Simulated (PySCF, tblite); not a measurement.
# C4H12BNO4SSi, a cluster of ions as drawn: infrared bands, interaction energy, NMR shifts and core binding energies, part 4 of 4

tblite 0.8.0 and PySCF 2.14.0. Atoms count from 0, parts from 1.

## 8. NMR shieldings: mPW1PW91/pcSseg-1 in tetrahydrofuran

What the job is given:

```
{"job": {"kind": "nmr", "xc": "mPW1PW91", "basis": "pcSseg-1", "pop": false, "solvent": "tetrahydrofuran", "scf": {"guess": "minao"}}, "charge": 0, "multiplicity": 1, "parts": [{"atoms": "0-14", "charge": 1, "multiplicity": 1}, {"atoms": "15-23", "charge": -1, "multiplicity": 1}]}
C     -0.626488    -0.298272     2.068574
C     -0.587170    -0.526617     0.594046
C     -1.284275    -1.467176    -0.092118
S     -0.942950    -1.382856    -1.774341
C      0.120914    -0.083620    -1.456100
N      0.210526     0.253516    -0.207228
Si     1.620246     2.102063     0.487059
H     -1.330662    -0.981788     2.542538
H      0.363275    -0.451687     2.500358
H     -0.925967     0.728173     2.282514
H     -1.972092    -2.195196     0.302120
H      0.669724     0.409763    -2.241100
H      1.924892     1.977925    -0.927557
H      0.281815     2.594368     0.691936
H      2.148812     0.972278     1.220325
O      0.953666     2.281593     3.123030
B      1.788200     1.922101     4.158506
O      1.614681     2.498776     5.388819
O      2.597435     3.345350     0.897416
O      2.758744     0.989140     3.949432
H      0.356080     3.002085     3.327259
H      2.247302     2.183457     6.037359
H      3.111867     4.051590     1.257606
H      2.796727     0.729352     3.019778
```

With the program's defaults for keys left out, this is: GIAO mPW1PW91/pcSseg-1 NMR shielding, non-relativistic, IEF-PCM tetrahydrofuran.

Standard output:

```text
final grid: 200000 points
cycle   1  E = -1227.5354832611  dE =  1.859e+00  |g| = 1.282e+00  |ddm| = 4.478e+00
cycle   2  E = -1227.2813240459  dE =  2.542e-01  |g| = 1.752e+00  |ddm| = 2.187e+00
cycle   3  E = -1227.8204896372  dE = -5.392e-01  |g| = 1.245e-01  |ddm| = 1.443e+00
cycle   4  E = -1227.8226648468  dE = -2.175e-03  |g| = 6.808e-02  |ddm| = 1.293e-01
cycle   5  E = -1227.8234856841  dE = -8.208e-04  |g| = 1.602e-02  |ddm| = 5.398e-02
cycle   6  E = -1227.8235327776  dE = -4.709e-05  |g| = 7.478e-03  |ddm| = 1.871e-02
cycle   7  E = -1227.8235442157  dE = -1.144e-05  |g| = 1.409e-03  |ddm| = 6.606e-03
cycle   8  E = -1227.8235446052  dE = -3.896e-07  |g| = 4.395e-04  |ddm| = 1.455e-03
cycle   9  E = -1227.8235446446  dE = -3.933e-08  |g| = 1.906e-04  |ddm| = 5.277e-04
cycle  10  E = -1227.8235446535  dE = -8.920e-09  |g| = 4.661e-05  |ddm| = 1.931e-04
cycle  11  E = -1227.8235446540  dE = -4.884e-10  |g| = 1.834e-05  |ddm| = 5.146e-05
converged SCF energy = -1227.8235446540

GIAO shielding tensors (ppm)
atom      isotropic    diamagn.    paramagn.     s11        s22        s33       span
  0 C      165.923     248.646     -82.723    155.898    160.981    180.890     24.992
  1 C       27.363     258.749    -231.385    -54.986     26.362    110.714    165.701
  2 C       62.031     262.310    -200.279    -17.726     70.884    132.937    150.663
  3 S      241.834    1058.372    -816.538     33.192    290.788    401.522    368.330
  4 C       25.215     258.233    -233.018    -58.315     21.292    112.668    170.983
  5 N      -84.379     336.175    -420.554   -338.286   -114.622    199.770    538.057
  6 Si     443.216     875.915    -432.699    422.902    441.659    465.086     42.184
  7 H       29.131      30.264      -1.134     23.319     29.447     34.626     11.307
  8 H       28.890      33.317      -4.427     24.441     26.962     35.267     10.826
  9 H       28.536      32.229      -3.693     24.165     26.845     34.598     10.433
 10 H       24.609      33.355      -8.747     20.775     26.079     26.972      6.196
 11 H       22.961      32.397      -9.436     18.944     22.647     27.292      8.348
 12 H       26.853      31.974      -5.121     20.430     27.798     32.332     11.903
 13 H       26.747      33.465      -6.718     24.903     26.749     28.589      3.686
 14 H       26.597      35.838      -9.241     23.037     28.155     28.599      5.562
 15 O      232.669     397.089    -164.420    169.936    253.317    274.755    104.819
 16 B       80.893     194.316    -113.423     75.347     80.416     86.915     11.568
 17 O      254.648     380.276    -125.628    182.660    278.725    302.560    119.900
 18 O      318.340     383.971     -65.631    302.344    323.011    329.666     27.322
 19 O      251.986     391.576    -139.590    184.738    281.698    289.522    104.784
 20 H       27.796      29.540      -1.744     21.747     24.814     36.828     15.081
 21 H       27.697      24.913       2.784     20.572     23.194     39.323     18.751
 22 H       28.772      29.300      -0.528     20.571     22.917     42.828     22.257
 23 H       26.605      36.440      -9.835     18.786     23.534     37.495     18.709

== part 1 alone, relaxed ==
final grid: 122472 points
cycle   1  E = -899.4094669477  dE =  1.274e+00  |g| = 3.142e-01  |ddm| = 3.700e+00
cycle   2  E = -899.3987172660  dE =  1.075e-02  |g| = 3.825e-01  |ddm| = 7.209e-01
cycle   3  E = -899.4349833784  dE = -3.627e-02  |g| = 9.352e-02  |ddm| = 3.810e-01
cycle   4  E = -899.4370578033  dE = -2.074e-03  |g| = 2.594e-02  |ddm| = 1.008e-01
cycle   5  E = -899.4372103009  dE = -1.525e-04  |g| = 7.926e-03  |ddm| = 2.724e-02
cycle   6  E = -899.4372248004  dE = -1.450e-05  |g| = 2.794e-03  |ddm| = 9.485e-03
cycle   7  E = -899.4372265839  dE = -1.784e-06  |g| = 6.088e-04  |ddm| = 2.421e-03
cycle   8  E = -899.4372266579  dE = -7.392e-08  |g| = 1.329e-04  |ddm| = 4.567e-04
cycle   9  E = -899.4372266613  dE = -3.439e-09  |g| = 5.983e-05  |ddm| = 1.316e-04
cycle  10  E = -899.4372266621  dE = -8.010e-10  |g| = 7.481e-06  |ddm| = 4.762e-05
converged SCF energy = -899.4372266621

GIAO shielding tensors (ppm)
atom      isotropic    diamagn.    paramagn.     s11        s22        s33       span
  0 C      168.864     247.685     -78.821    155.864    164.173    186.556     30.692
  1 C       27.675     257.322    -229.647    -57.970     26.551    114.445    172.414
  2 C       56.175     260.831    -204.656    -24.951     52.468    141.007    165.958
  3 S      198.686    1056.101    -857.416     -7.813    178.928    424.942    432.754
  4 C       10.564     254.345    -243.781    -87.648     -1.592    120.933    208.581
  5 N       19.119     336.800    -317.681    -85.779    -36.262    179.399    265.178
  6 Si     375.159     880.333    -505.175    343.399    357.163    424.914     81.516
  7 H       28.410      28.062       0.348     22.723     27.496     35.011     12.288
  8 H       28.662      28.843      -0.181     24.432     26.466     35.089     10.656
  9 H       28.730      29.860      -1.130     23.124     28.825     34.240     11.116
 10 H       23.726      31.151      -7.425     19.756     25.171     26.251      6.495
 11 H       22.246      28.491      -6.245     18.239     22.764     25.734      7.495
 12 H       26.422      28.983      -2.561     21.932     25.961     31.371      9.439
 13 H       26.411      29.390      -2.979     22.716     25.201     31.316      8.601
 14 H       26.395      29.534      -3.139     22.346     25.860     30.979      8.634

== part 2 alone, relaxed ==
final grid: 77528 points
cycle   1  E = -328.0266733088  dE =  3.979e-01  |g| = 1.315e+00  |ddm| = 2.398e+00
cycle   2  E = -327.8060152554  dE =  2.207e-01  |g| = 1.748e+00  |ddm| = 1.836e+00
cycle   3  E = -328.3337932422  dE = -5.278e-01  |g| = 3.747e-02  |ddm| = 1.068e+00
cycle   4  E = -328.3340353254  dE = -2.421e-04  |g| = 1.385e-02  |ddm| = 3.135e-02
cycle   5  E = -328.3340748967  dE = -3.957e-05  |g| = 2.895e-03  |ddm| = 1.229e-02
cycle   6  E = -328.3340765549  dE = -1.658e-06  |g| = 2.759e-04  |ddm| = 2.172e-03
cycle   7  E = -328.3340765687  dE = -1.377e-08  |g| = 9.374e-05  |ddm| = 2.313e-04
cycle   8  E = -328.3340765700  dE = -1.297e-09  |g| = 3.339e-05  |ddm| = 6.659e-05
cycle   9  E = -328.3340765702  dE = -1.927e-10  |g| = 2.191e-06  |ddm| = 2.062e-05
converged SCF energy = -328.3340765702

GIAO shielding tensors (ppm)
atom      isotropic    diamagn.    paramagn.     s11        s22        s33       span
  0 O      275.941     393.122    -117.180    235.900    270.056    321.867     85.967
  1 B       98.624     186.306     -87.683     95.197     95.392    105.283     10.086
  2 O      276.173     393.143    -116.970    235.979    270.170    322.372     86.392
  3 O      276.503     393.097    -116.595    236.475    270.358    322.676     86.201
  4 O      276.732     393.084    -116.352    237.001    270.560    322.634     85.633
  5 H       31.588      33.416      -1.828     23.867     28.443     42.455     18.588
  6 H       31.578      33.424      -1.846     23.843     28.442     42.448     18.605
  7 H       31.568      33.423      -1.855     23.808     28.462     42.434     18.626
  8 H       31.573      33.412      -1.839     23.816     28.452     42.452     18.636
```

Wall time 2 min (1 thread of Intel Xeon Platinum 8488C, shared host); peak memory 1.9 GiB.

In short: σ C4 25.2, C1 27.4, C2 62.0, C0 165.9, H11 22.96, H10 24.61 ppm.

## 9. Counterpoise and decomposition: B3LYP-D4/pcseg-1

Same as in step 8 but for these lines:

```diff
@@ -1,2 +1,2 @@
-{"job": {"kind": "nmr", "xc": "mPW1PW91", "basis": "pcSseg-1", "pop": false, "solvent": "tetrahydrofuran", "scf": {"guess": "minao"}}, "charge": 0, "multiplicity": 1, "parts": [{"atoms": "0-14", "charge": 1, "multiplicity": 1}, {"atoms": "15-23", "charge": -1, "multiplicity": 1}]}
+{"job": {"kind": "inter", "xc": "B3LYP", "basis": "pcseg-1", "disp": "d4", "scf": {"conv": 1e-06}}, "charge": 0, "multiplicity": 1, "parts": [{"atoms": "0-14", "charge": 1, "multiplicity": 1}, {"atoms": "15-23", "charge": -1, "multiplicity": 1}]}
 C     -0.626488    -0.298272     2.068574
```

Level: B3LYP-D4/pcseg-1 interaction energy, counterpoise and uncorrected, gas phase.

Standard output:

```text
part 1, own basis, geometry of the cluster
final grid: 122472 points
cycle   1  E = -899.2932395628  dE =  1.192e+00  |g| = 3.470e-01  |ddm| = 4.129e+00
cycle   2  E = -899.2592916056  dE =  3.395e-02  |g| = 4.970e-01  |ddm| = 1.108e+00
cycle   3  E = -899.3295323259  dE = -7.024e-02  |g| = 1.618e-01  |ddm| = 6.685e-01
cycle   4  E = -899.3354304206  dE = -5.898e-03  |g| = 3.772e-02  |ddm| = 1.661e-01
cycle   5  E = -899.3355984895  dE = -1.681e-04  |g| = 2.618e-02  |ddm| = 6.318e-02
cycle   6  E = -899.3357860240  dE = -1.875e-04  |g| = 5.383e-03  |ddm| = 3.210e-02
cycle   7  E = -899.3357939029  dE = -7.879e-06  |g| = 9.013e-04  |ddm| = 6.166e-03
cycle   8  E = -899.3357940641  dE = -1.612e-07  |g| = 4.017e-04  |ddm| = 1.220e-03
converged SCF energy = -899.3357940641

part 2, own basis, geometry of the cluster
final grid: 77528 points
cycle   1  E = -327.8116669516  dE =  6.707e-01  |g| = 1.416e+00  |ddm| = 2.747e+00
cycle   2  E = -322.4847085467  dE =  5.327e+00  |g| = 2.890e+00  |ddm| = 1.103e+01
cycle   3  E = -327.8316905921  dE = -5.347e+00  |g| = 1.343e+00  |ddm| = 1.097e+01
cycle   4  E = -328.0804279662  dE = -2.487e-01  |g| = 7.194e-01  |ddm| = 4.666e-01
cycle   5  E = -328.1865301617  dE = -1.061e-01  |g| = 2.200e-01  |ddm| = 6.851e-01
cycle   6  E = -328.1957724663  dE = -9.242e-03  |g| = 9.115e-02  |ddm| = 2.812e-01
cycle   7  E = -328.1969750191  dE = -1.203e-03  |g| = 4.482e-02  |ddm| = 1.844e-01
cycle   8  E = -328.1974419547  dE = -4.669e-04  |g| = 4.928e-03  |ddm| = 6.858e-02
cycle   9  E = -328.1974458545  dE = -3.900e-06  |g| = 2.900e-03  |ddm| = 5.715e-03
cycle  10  E = -328.1974474361  dE = -1.582e-06  |g| = 1.097e-03  |ddm| = 3.371e-03
cycle  11  E = -328.1974476953  dE = -2.592e-07  |g| = 7.820e-05  |ddm| = 1.646e-03
converged SCF energy = -328.1974476953

part 1, own basis, relaxed alone
final grid: 122472 points
cycle   1  E = -899.3796220295  dE =  1.303e+00  |g| = 3.314e-01  |ddm| = 4.162e+00
cycle   2  E = -899.3448290794  dE =  3.479e-02  |g| = 4.906e-01  |ddm| = 1.006e+00
cycle   3  E = -899.4076620414  dE = -6.283e-02  |g| = 1.304e-01  |ddm| = 6.226e-01
cycle   4  E = -899.4121137095  dE = -4.452e-03  |g| = 3.148e-02  |ddm| = 1.754e-01
cycle   5  E = -899.4123569449  dE = -2.432e-04  |g| = 1.057e-02  |ddm| = 4.529e-02
cycle   6  E = -899.4123850432  dE = -2.810e-05  |g| = 5.015e-03  |ddm| = 1.843e-02
cycle   7  E = -899.4123913681  dE = -6.325e-06  |g| = 7.554e-04  |ddm| = 5.405e-03
cycle   8  E = -899.4123914660  dE = -9.786e-08  |g| = 3.464e-04  |ddm| = 7.747e-04
converged SCF energy = -899.4123914660

part 2, own basis, relaxed alone
final grid: 77528 points
cycle   1  E = -327.9885444914  dE =  5.089e-01  |g| = 1.287e+00  |ddm| = 2.731e+00
cycle   2  E = -327.6398602084  dE =  3.487e-01  |g| = 1.889e+00  |ddm| = 2.352e+00
cycle   3  E = -328.3006725965  dE = -6.608e-01  |g| = 3.672e-02  |ddm| = 1.428e+00
cycle   4  E = -328.3009129638  dE = -2.404e-04  |g| = 1.408e-02  |ddm| = 3.826e-02
cycle   5  E = -328.3009553726  dE = -4.241e-05  |g| = 3.362e-03  |ddm| = 1.544e-02
cycle   6  E = -328.3009577613  dE = -2.389e-06  |g| = 4.805e-04  |ddm| = 2.972e-03
cycle   7  E = -328.3009577722  dE = -1.085e-08  |g| = 4.238e-04  |ddm| = 5.554e-04
converged SCF energy = -328.3009577722

cluster
final grid: 200000 points
cycle   1  E = -1227.8967552464  dE = -2.349e-01  |g| = 2.386e-01  |ddm| = 2.375e+00
cycle   2  E = -1227.8909041421  dE =  5.851e-03  |g| = 3.089e-01  |ddm| = 6.709e-01
cycle   3  E = -1227.9111510381  dE = -2.025e-02  |g| = 9.041e-02  |ddm| = 3.876e-01
cycle   4  E = -1227.9129122747  dE = -1.761e-03  |g| = 3.525e-02  |ddm| = 1.310e-01
cycle   5  E = -1227.9131944170  dE = -2.821e-04  |g| = 7.853e-03  |ddm| = 4.095e-02
cycle   6  E = -1227.9132057876  dE = -1.137e-05  |g| = 1.787e-03  |ddm| = 8.992e-03
cycle   7  E = -1227.9132064800  dE = -6.924e-07  |g| = 8.077e-04  |ddm| = 2.682e-03
converged SCF energy = -1227.9132064800

part 1 in the basis of the cluster
final grid: 200000 points
cycle   1  E = -899.3365996961  dE = -7.994e-04  |g| = 2.079e-03  |ddm| = 1.734e-01
cycle   2  E = -899.3366014105  dE = -1.714e-06  |g| = 1.294e-03  |ddm| = 7.984e-03
cycle   3  E = -899.3366015418  dE = -1.314e-07  |g| = 1.164e-03  |ddm| = 2.433e-03
cycle   4  E = -899.3366018342  dE = -2.924e-07  |g| = 3.089e-04  |ddm| = 1.099e-03
converged SCF energy = -899.3366018342

part 2 in the basis of the cluster
final grid: 200000 points
cycle   1  E = -328.2221549951  dE = -2.470e-02  |g| = 1.489e-01  |ddm| = 1.500e+00
cycle   2  E = -328.2058487247  dE =  1.631e-02  |g| = 3.280e-01  |ddm| = 5.336e-01
cycle   3  E = -328.2274973716  dE = -2.165e-02  |g| = 1.163e-02  |ddm| = 3.565e-01
cycle   4  E = -328.2275488601  dE = -5.149e-05  |g| = 5.525e-03  |ddm| = 4.559e-02
cycle   5  E = -328.2275551094  dE = -6.249e-06  |g| = 3.020e-03  |ddm| = 1.012e-02
cycle   6  E = -328.2275573082  dE = -2.199e-06  |g| = 5.013e-04  |ddm| = 4.502e-03
cycle   7  E = -328.2275573963  dE = -8.805e-08  |g| = 2.699e-04  |ddm| = 1.468e-03
converged SCF energy = -328.2275573963

Interaction energy (kcal/mol)
  counterpoise     -224.511
  uncorrected      -243.903
  dispersion part    -5.480
  deformation       114.340
  binding          -110.171

Decomposition of the uncorrected value (kcal/mol)
  electrostatic    -267.690
  Pauli             186.977
  orbital          -157.710
  dispersion         -5.480

Charge of each part in the cluster: 0.671 -0.671
```

It took 86 s on 1 thread of Intel Xeon Platinum 8488C, shared host; peak memory 0.87 GiB.

Counterpoise interaction energy: -224.5 kcal/mol.

At this geometry Si6 and O18 of different parts are bonded (1.63 Å), so this energy is mostly that of cutting a chemical bond between strained fragments, not an intermolecular interaction.

## 10. Side by side

Energies in kcal/mol, with wall time:

```csv
run,counterpoise,BSSE,electrostatic,Pauli,orbital,dispersion,time
PBE0-D3(BJ)/def2-SVP,-240.0,19.43,-266.3,172.5,-162.6,-3.04,2 min
B97-D3(BJ)/def2-SVP,-226.7,19.68,-256.5,191.3,-173.9,-7.27,2.1 min
B3LYP-D4/pcseg-1,-224.5,19.39,-267.7,187.0,-157.7,-5.48,86 s
```

## 11. Run by run: NMR shifts

Isotropic shieldings (ppm) of some atoms, chosen among heavy atoms and hydrogens apart, with basis size and wall time:

```csv
run,C4,C2,H21,H20,S3,N5,O19,functions,time
PBE0/pcSseg-1,28.3,64.8,28.28,28.37,249,-88.7,249.3,278,2.1 min
mPW1PW91/pcSseg-1 in tetrahydrofuran,25.2,62.0,27.70,27.80,242,-84.4,252.0,278,2 min
```

## 12. Results

The summary covers parts 1 to 4.

```
                                                    quantity                                                                                     value
                                   binding energy (GFN1-xTB)                              -192.6 kcal/mol (rough: tight binding is poor for bare ions)
                   strongest single infrared mode (GFN1-xTB)                                                                                 1310 cm⁻¹
     interaction energy, counterpoise (PBE0-D3(BJ)/def2-SVP)                                                                           -240.0 kcal/mol
                                         superposition error                                                                            19.43 kcal/mol
                           binding energy (with deformation)                                                                           -113.4 kcal/mol
             ΔG of binding, 298 K, 1 atm (xTB thermal terms)                                                                            -97.3 kcal/mol
                          shieldings of C, H (PBE0/pcSseg-1)  C1 28.1, C4 28.3, C2 64.8, C0 166.2, H11 23.1, H10 24.9, H14 26.6, H13 26.6 ppm and more
                           Si2p binding energies, SCAN/pcX-2                                                                             Si6 106.26 eV
O1s binding energies, SCAN/pcX-2 (standing for 1 of 4 atoms)                                                                             O18 536.94 eV
 range of the interaction energy over the runs of this table                                                                 -240.0 to -224.5 kcal/mol
                                range of the shielding of S3                                                                            242 to 249 ppm
```

**Reading.** Bonds broke on relaxing, so the results belong to the rearranged structure. New bonds formed on relaxing, so the results belong to the rearranged structure. At its xTB geometry the search ends with the contact Si6···O18 (bond, 1.63 Å); 4 starts can't prove it the lowest minimum. Further contacts there: Si6···O15 (tetrel bond, 2.73 Å). No mode is imaginary at GFN1-xTB; the softest lies at 9 cm⁻¹. At this geometry Si6 and O18 of different parts are bonded (1.63 Å), so this energy is mostly that of cutting a chemical bond between strained fragments, not an intermolecular interaction. The parts are strongly deformed in the cluster, so the interaction energy holds bonds cut by the partition and is not to be read as the attraction of intact molecules. With harmonic xTB thermal terms the free energy of binding in the gas phase is about -97.3 kcal/mol; soft modes make that rough. The geometry is that of tight binding, not a minimum at this level, so the binding values are rough. Tight binding gave -192.6 kcal/mol, far from this level. The interaction energy runs from -240.0 (PBE0-D3(BJ)/def2-SVP) to -224.5 kcal/mol (B3LYP-D4/pcseg-1).
